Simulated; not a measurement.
# FeB2: a line through an energy map

Computed with an electronic-structure code (DFT PBE, scalar-relativistic, plane waves, PAW, unless a step's input says otherwise).

**1. The system as given**

It takes space group P6/mmm (No. 191, hexagonal). The conventional cell has a = 3.028 Å, b = 3.028 Å, c = 2.736 Å, α = 90.00°, β = 90.00°, γ = 120.00°. Fe (site symmetry 6/mmm) has 12 B at 2.22 Å as nearest neighbours. B (site symmetry -6m2) is surrounded by 3 B at 1.75 Å and 6 Fe at 2.22 Å.

As a file:

```xyz
3
Lattice="3.0281 0.0000 0.0000 -1.5141 2.6224 0.0000 0.0000 0.0000 2.7361" Properties=species:S:1:pos:R:3 pbc="T T T"
Fe    0.0000    0.0000    0.0000
B     0.0000    1.7483    1.3681
B     1.5141    0.8741    1.3681
```

This cell was relaxed beforehand with the same method: volume 7.24 Å³/atom, gap on the mesh none (metal), site moments up to 0.7 μB.

**2. The scan**

The energy is mapped over volume and a fixed ferromagnetic moment.

First coordinate, volume per atom: 7 values from 5.94 to 8.55 Å³. Second coordinate, total spin moment of the cell, held fixed: 9 values from 0.000 to 3.000 μB.

Nothing else is relaxed (shape and fractional coordinates fixed). Points are written as (first, second).

**3. Point (5.94 Å³, 0.750 μB)**

The input, input.yaml:

```yaml
crystal:
  lattice:
    - [2.8342964566, 0.0, 0.0]
    - [-1.4171482283, 2.4545727333, 0.0]
    - [0.0, 0.0, 2.5610225391]
  atoms:
    - { symbol: Fe, position: [0.0, 0.0, 0.0], spin: 0.75 }
    - { symbol: B, position: [0.3333333333, 0.6666666667, 0.5] }
    - { symbol: B, position: [0.6666666667, 0.3333333333, 0.5] }
basis:
  ecutwfc: 520.0
kpoints:
  mp_grid: { grid: [18, 18, 16] }
hamiltonian:
  xc: pbe
scf:
  occupations: { method: gaussian, width: 0.15 }
  lower_state_search: "off"
output:
  forces: true
  stress: true
  eigenvalues: true
  populations: true
magnetization:
  spin_polarized: true
  initial_magnetization: 0.75
  spin_locking: { lock_magnetization: hard }
```

Run with:

```sh
$ dft run input.yaml --threads 2 --pin off --max-ram 4096MiB --backend cpu --events-out ev --progress --plain --runs-dir out
```

Q: Estimate wall time and peak memory on 2 threads of Arm Neoverse V2, shared host.

About 9.5 s, with a peak of 0.48 GiB.
